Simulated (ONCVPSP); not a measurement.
**Pseudopotential generation for F: ONCV, PBE**

Do these settings give a usable potential? It is generated, then checked for transferability, scattering, ghosts and hardness.

Method: ONCVPSP 4.0.1.1 (patched build), PBE, scalar-relativistic.

## (1) Settings

The settings as typed:

```
element                 : fluorine (F, Z = 9)
type                    : optimised norm-conserving Vanderbilt (ONCV)
frozen core             : [He]
valence charge          : 7
reference configuration : 2s2 2p4 (charge +1)
partial waves           : 2s: rc 0.65 bohr, ncon 3, nbas 6, qcut 10.8 1/bohr, 2 projectors, debl 0.6 Ha; 2p: rc 1.25 bohr, ncon 4, nbas 8, qcut 13.9 1/bohr, 3 projectors, debl 0.9 Ha
local potential         : polynomial inside 0.60 bohr (lpopt 5, dvloc0 4 Ha)
core correction         : Teter function, fcfact 3.75, rcfact 1.15
```

The outer shells as boxes (Hund's rule for the drawing; the calculation is spin-unpolarised):

```
[He] core
2s [↑↓]
2p [↑↓][↑ ][↑ ]
```

The nodes and maxima of the atom's own shells, from an earlier all-electron run, set the scale for the radii.

All-electron outer shells of the reference configuration (PBE, scalar-relativistic, ld1.x):

| shell | level (eV) | outermost node (bohr) | outermost maximum (bohr) |
| --- | --- | --- | --- |
| 1s | -684.12 | – | 0.11 |
| 2s | -47.39 | 0.24 | 0.75 |
| 2p | -28.31 | – | 0.68 |

## (2) The generation run

File F.dat:

```
# ATOM AND REFERENCE CONFIGURATION
# atsym  z   nc   nv     iexc    psfile
  F 9.00    1    2        4      upf
#
#   n    l    f
    1    0    2.00
    2    0    2.00
    2    1    4.00
#
# PSEUDOPOTENTIAL AND OPTIMIZATION
# lmax
    1
#
#   l,   rc,      ep,       ncon, nbas, qcut
    0    0.65    0.00    3    6   10.80
    1    1.25    0.00    4    8   13.90
#
# LOCAL POTENTIAL
# lloc, lpopt,  rc(5),   dvloc0
    4    5    0.60    4.00
#
# VANDERBILT-KLEINMAN-BYLANDER PROJECTORs
# l, nproj, debl
    0    2    0.60
    1    3    0.90
#
# MODEL CORE CHARGE
# icmod, fcfact, rcfact
    3    3.75    1.15
#
# LOG DERIVATIVE ANALYSIS
# epsh1, epsh2, depsh
   -3.00    5.00    0.02
#
# OUTPUT GRID
# rlmax, drl
    6.00    0.01
#
# TEST CONFIGURATIONS
# ncnf
    4
# nvcnf
#   n    l    f
    2
    2    0    2.00
    2    1    5.00
#
    2
    2    0    2.00
    2    1    3.00
#
    2
    2    0    2.00
    2    1    2.00
#
    2
    2    0    1.00
    2    1    5.00
#
```

Run with:

```console
$ oncvpsp.x < F.dat > F.out
```

Output in F.out (without the consistency checks and plot data):

```text
ONCVPSP  (Optimized Norm-Conservinng Vanderbilt PSeudopotential)
scalar-relativistic version 4.0.1.1, modified

#   n    l    f        energy (Ha)
    1    0    2.00    -2.5141048E+01
    2    0    2.00    -1.7414611E+00
    2    1    4.00    -1.0403216E+00

Reference configufation results
  iterations    23
  all-electron total energy (Ha)   -9.90317940D+01

Begin loop to  construct optimized pseudo wave functions
and semi-local pseudopoentials for all angular momenta

WARNING wellstate: negative energy specified for n= 3 l=  0
WARNING scattering state with energy  0.25000000
WARNING will be used for the first projector

   Wellstate for l =  0  n =  3
     eigenvalue =   0.2500
     asymptotic potential =   0.7500
     half-point radius =  2.3025

Calculating optimized projector #   1

 for l=   0

    Fraction of norm inside rc  0.238042
    Optimizing pswf for qcut=  10.80 a_B^-1,  ecut=  58.27 Ha
    Residual kinetic energy error=  6.18D-04 Ha

    Energy error per electron        Cutoff
         Ha          eV             Ha
         0.01000     0.27211       39.57
         0.00100     0.02721       55.05
         0.00010     0.00272      158.17
         0.00001     0.00027      238.35

Calculating optimized projector #   2

 for l=   0

    Fraction of norm inside rc  0.041047
    Optimizing pswf for qcut=  10.80 a_B^-1,  ecut=  58.27 Ha
    Residual kinetic energy error=  1.82D-04 Ha

    Energy error per electron        Cutoff
         Ha          eV             Ha
         0.01000     0.27211       27.74
         0.00100     0.02721       45.69
         0.00010     0.00272       91.41
         0.00001     0.00027      314.90

WARNING wellstate: negative energy specified for n= 3 l=  1
WARNING scattering state with energy  0.25000000
WARNING will be used for the first projector

   Wellstate for l =  1  n =  3
     eigenvalue =   0.2500
     asymptotic potential =   0.7500
     half-point radius =  3.0197

   Wellstate for l =  1  n =  4
     eigenvalue =   1.1500
     asymptotic potential =   1.6500
     half-point radius =  3.7528

Calculating optimized projector #   1

 for l=   1

    Fraction of norm inside rc  0.749758
    Optimizing pswf for qcut=  13.89 a_B^-1,  ecut=  96.50 Ha
    Residual kinetic energy error=  2.21D-09 Ha

    Energy error per electron        Cutoff
         Ha          eV             Ha
         0.01000     0.27211       41.40
         0.00100     0.02721       54.07
         0.00010     0.00272       64.82
         0.00001     0.00027       73.83

Calculating optimized projector #   2

 for l=   1

    Fraction of norm inside rc  0.096827
    Optimizing pswf for qcut=  13.89 a_B^-1,  ecut=  96.50 Ha
    Residual kinetic energy error=  1.86D-09 Ha

    Energy error per electron        Cutoff
         Ha          eV             Ha
         0.01000     0.27211       34.91
         0.00100     0.02721       49.41
         0.00010     0.00272       61.71
         0.00001     0.00027       72.09

Calculating optimized projector #   3

 for l=   1

    Fraction of norm inside rc  0.060177
    Optimizing pswf for qcut=  13.89 a_B^-1,  ecut=  96.50 Ha
    Residual kinetic energy error=  4.06D-09 Ha

    Energy error per electron        Cutoff
         Ha          eV             Ha
         0.01000     0.27211       34.87
         0.00100     0.02721       49.95
         0.00010     0.00272       62.65
         0.00001     0.00027       73.31

Construct Vanderbilt / Kleinmman-Bylander projectors

B matrix Hermiticity error, ll=   0
   1   2    1.1457E-04

  Orthonormal projector coefficients  1.9094E+01  5.6977E+00

B matrix Hermiticity error, ll=   1
   1   2    7.4029E-05
   1   3   -1.0627E-04
   2   3    2.2295E-05

  Orthonormal projector coefficients -7.9426E+00 -2.9092E+00 -4.9474E-01

Model core correction analysis
  based on d2Exc/dn_idn_j

d2excae - all-electron derivatives

   -6.172679D-02   -5.486345D-02
   -5.486557D-02   -5.510202D-02

d2excps - pseudofunction derivatives with no core correction

   -5.971845D-02   -5.736979D-02
   -5.737037D-02   -5.765610D-02

rms 2nd derivative error    2.403775E-03

rmatch, rhocmatch    0.3276   18.5692

Teter function model core charge with specified parameters

d2excps - pseudofunction derivatives with core correction

   -5.986599D-02   -5.752230D-02
   -5.752297D-02   -5.803956D-02

rms 2nd derivative error    2.560419E-03

Pseudoatom total energy  -23.315277

Diagnostic tests using Vanderbilt-Kleinman-Bylander pseudopotentials
  1 or more projectors used as specified by nproj input data

   l    rcore       rmatch      e in        delta e   norm test  slope test

   0   0.6518857   0.6716784  -1.7414611   0.0000014   1.0000604   0.9999048
   0   0.6518857   0.6716784   0.2500000   0.0004355   1.0002274   1.0002274

   1   1.2512710   1.2892623  -1.0403216  -0.0000083   1.0000578   1.0000723
   1   1.2512710   1.2892623   0.2500000  -0.0000020   1.0001416   1.0001416
   1   1.2512710   1.2892623   1.1500000   0.0000040   1.0001768   1.0001768

 Testing for bound ghosts
   n   l    E NL Schr. Eq   E Basis Diag.   E Cutoff

   1   0       -1.741460       -1.595177    292.84

   2   1       -1.040330       -1.038159    252.20

 Testing for highly-localized positive-energy ghosts
       l    <radius>/rc     E Basis Diag.   E Cutoff

Test configuration 0

   n   l     f        eae           eps        diff
   1   0  2.0000  -25.14104769
   2   0  2.0000   -1.74146106   -1.74145969    1.37D-06
   2   1  4.0000   -1.04032161   -1.04032993   -8.33D-06

    Total energies and differences
      AE_ref= -9.90317940D+01  AE_tst= -9.90317940D+01  dif=  0.00D+00
      PS_ref= -2.33152769D+01  PS_tst= -2.33152769D+01  dif= -2.49D-14
      PSP excitation error=  2.49D-14

Test configuration 1

   n   l     f        eae           eps        diff
   1   0  2.0000  -24.37853201
   2   0  2.0000   -1.09878951   -1.09810043    6.89D-04
   2   1  5.0000   -0.40834358   -0.40879780   -4.54D-04

    Total energies and differences
      AE_ref= -9.90317940D+01  AE_tst= -9.97443626D+01  dif= -7.13D-01
      PS_ref= -2.33152769D+01  PS_tst= -2.40282677D+01  dif= -7.13D-01
      PSP excitation error=  4.22D-04

Test configuration 2

   n   l     f        eae           eps        diff
   1   0  2.0000  -26.10145694
   2   0  2.0000   -2.49865894   -2.49823317    4.26D-04
   2   1  3.0000   -1.80083139   -1.79743335    3.40D-03

    Total energies and differences
      AE_ref= -9.90317940D+01  AE_tst= -9.76211871D+01  dif=  1.41D+00
      PS_ref= -2.33152769D+01  PS_tst= -2.19059369D+01  dif=  1.41D+00
      PSP excitation error=  1.27D-03

Test configuration 3

   n   l     f        eae           eps        diff
   1   0  2.0000  -27.24451375
   2   0  2.0000   -3.35182559   -3.34796490    3.86D-03
   2   1  2.0000   -2.67390524   -2.66083987    1.31D-02

    Total energies and differences
      AE_ref= -9.90317940D+01  AE_tst= -9.53928083D+01  dif=  3.64D+00
      PS_ref= -2.33152769D+01  PS_tst= -1.96850004D+01  dif=  3.63D+00
      PSP excitation error=  8.71D-03

Test configuration 4

   n   l     f        eae           eps        diff
   1   0  2.0000  -25.14260214
   2   0  1.0000   -1.74771231   -1.74790838   -1.96D-04
   2   1  5.0000   -1.04486635   -1.04648555   -1.62D-03

    Total energies and differences
      AE_ref= -9.90317940D+01  AE_tst= -9.83297974D+01  dif=  7.02D-01
      PS_ref= -2.33152769D+01  PS_tst= -2.26139982D+01  dif=  7.01D-01
      PSP excitation error=  7.18D-04
```

It took 3.9 s on 1 thread of Neoverse-N1, shared host.

The projector energies used in the s channel were -1.741, 0.250 Ha; the program set a typed value aside. The projector energies used in the p channel were -1.040, 0.250, 1.150 Ha; the program set a typed value aside.

All-electron and pseudo partial waves u(r) = r·R(r), from the program's wave files:

```tsv
r (bohr)	2p AE	2p PS	2s AE	2s PS
0.062	0.0681	0.0308	-0.4352	0.0612
0.125	0.2124	0.1202	-0.4285	0.1341
0.188	0.3750	0.2542	-0.2284	0.2249
0.250	0.5255	0.4107	0.0295	0.3332
0.312	0.6549	0.5710	0.2853	0.4570
0.375	0.7612	0.7195	0.5141	0.5916
0.438	0.8428	0.8401	0.7006	0.7252
0.500	0.9001	0.9249	0.8408	0.8445
0.562	0.9372	0.9765	0.9411	0.9405
0.625	0.9572	0.9989	1.0069	1.0068
0.688	0.9623	0.9984	1.0423	1.0422
0.750	0.9557	0.9825	1.0530	1.0530
0.812	0.9400	0.9574	1.0451	1.0450
0.875	0.9169	0.9265	1.0222	1.0222
0.938	0.8884	0.8929	0.9884	0.9884
1.000	0.8565	0.8582	0.9475	0.9475
1.062	0.8221	0.8225	0.9016	0.9015
1.125	0.7853	0.7854	0.8517	0.8517
1.188	0.7477	0.7477	0.8002	0.8002
1.250	0.7104	0.7104	0.7492	0.7492
1.312	0.6733	0.6733	0.6988	0.6987
1.375	0.6362	0.6361	0.6487	0.6487
1.438	0.5999	0.5999	0.6005	0.6005
1.500	0.5653	0.5653	0.5551	0.5551
1.562	0.5319	0.5319	0.5120	0.5119
1.625	0.4993	0.4993	0.4706	0.4706
```

Densities times 4π (e/bohr³); a dash where the program caps the true core:

```tsv
r (bohr)	pseudo valence	true core	model core
0.062	2.936	–	63.9
0.188	10.17	–	31.06
0.312	17.69	24.21	6.691
0.438	20.2	3.008	0.3979
0.562	17.68	0.403	8.769e-05
0.688	13.02	0.05373	0.0005078
0.812	8.874	0.007533	6.298e-05
0.938	5.845	0.001043	1.034e-07
1.062	3.841	0.0001521	4.022e-06
1.188	2.493	2.176e-05	0
1.312	1.621	3.235e-06	0
1.438	1.045	4.751e-07	0
1.562	0.6789	1e-07	0
```

## (3) The configuration tests of the same run

Energies count from the reference configuration 2s2 2p4; the error is all-electron less pseudo.

```csv
valence configuration,charge,ΔE all-electron (eV),error AE − PS (meV)
2s2 2p5,0,-19.390,+11
2s2 2p3,+2,38.385,+35
2s2 2p2,+3,99.022,+237
2s1 2p5,+1,19.102,+20
```

## (4) Does it scatter like the atom?

Taken from the files of the generation run. The phase is arctan(r·R′/R) of the radial function R, unwrapped, with energies in Ha. A pole is an energy at which the radial function vanishes at the test radius. The pseudo phase is shifted by a multiple of π to meet the all-electron one at the reference energy. Levels narrower than the energy grid can be missing from the poles. The last column is the largest difference on the grid between −0.5 and +0.5 Ha.

| channel | radius (bohr) | reference (Ha) | poles AE | poles PS | window around the reference with phases within 0.05 rad (Ha) | largest difference near zero (rad) |
| --- | --- | --- | --- | --- | --- | --- |
| s | 0.66 | -1.74 | none | none | the whole range | 0.000 |
| p | 1.27 | -1.04 | 0.04 | 0.04 | the whole range | 0.000 |

Phases (rad) along the scan:

```tsv
E (Ha)	s AE	s PS	p AE	p PS
-2.98	-0.290	-0.290	0.850	0.850
-2.54	-0.399	-0.399	0.633	0.633
-2.10	-0.502	-0.502	0.226	0.226
-1.66	-0.599	-0.599	-0.421	-0.421
-1.22	-0.688	-0.688	-0.974	-0.974
-0.78	-0.768	-0.768	-1.284	-1.284
-0.34	-0.841	-0.841	-1.463	-1.463
0.10	-0.906	-0.906	-1.585	-1.585
0.54	-0.965	-0.965	-1.682	-1.682
0.98	-1.018	-1.018	-1.772	-1.772
1.42	-1.065	-1.065	-1.869	-1.869
1.86	-1.108	-1.108	-1.987	-1.987
2.30	-1.147	-1.146	-2.151	-2.151
2.74	-1.181	-1.181	-2.407	-2.407
3.18	-1.213	-1.213	-2.817	-2.817
3.62	-1.242	-1.242	-3.350	-3.350
4.06	-1.268	-1.269	-3.796	-3.796
4.50	-1.293	-1.293	-4.074	-4.074
4.94	-1.315	-1.316	-4.243	-4.243
```

## (5) Convergence and ghost test

From the same output: the cutoffs (Ha) at which the residual kinetic energy of the hardest occupied pseudo-wave falls to 1 and 0.1 mHa per electron are 55 Ha and 158 Ha.

The program's own ghost test: no bound ghost flagged; no localised positive-energy state flagged.

Cutoff (Ha) at which the first wave of each channel reaches a given error (Ha per electron):

```tsv
error	s	p
1.0e-02	39.6	41.4
3.2e-03	47.5	48.0
1.0e-03	55.0	54.1
3.2e-04	67.8	59.7
1.0e-04	158.2	64.8
3.2e-05	197.2	69.4
1.0e-05	238.4	73.8
```

## (6) Summary of results

| quantity | value |
| --- | --- |
| cutoffs for 1 and 0.1 mHa per electron, occupied waves | 55 Ha and 158 Ha |
| bound ghosts | none found |
| GHOST(+) flags | none at low energy |
| largest test error (AE − PS) | +237 meV, for 2s2 2p2 |
| largest phase difference near zero energy, channels read | 0.000 rad |
| rms error of d²Exc/dn², without and with the model core | 2.40 and 2.56 mHa |
| projector energies reset by the program | s: -1.741, 0.250 Ha; p: -1.040, 0.250, 1.150 Ha |

**Reading.** By total energies transferability is fair for so large an energy: the largest error is 237 meV on 99.0 eV, for 2s2 2p2. That test lies far up in energy; among those under 40 eV, nearer to bonding, the largest error is 35 meV. The potential is hard: the looser tolerance needs 55 Ha. The tighter tolerance needs 158 Ha, and converged work needs a cutoff nearer that. It is free of bound ghosts as far as tested. Near zero energy the phases of the channels with partial waves agree within 0.001 rad. All of this concerns the isolated atom, not yet a solid.
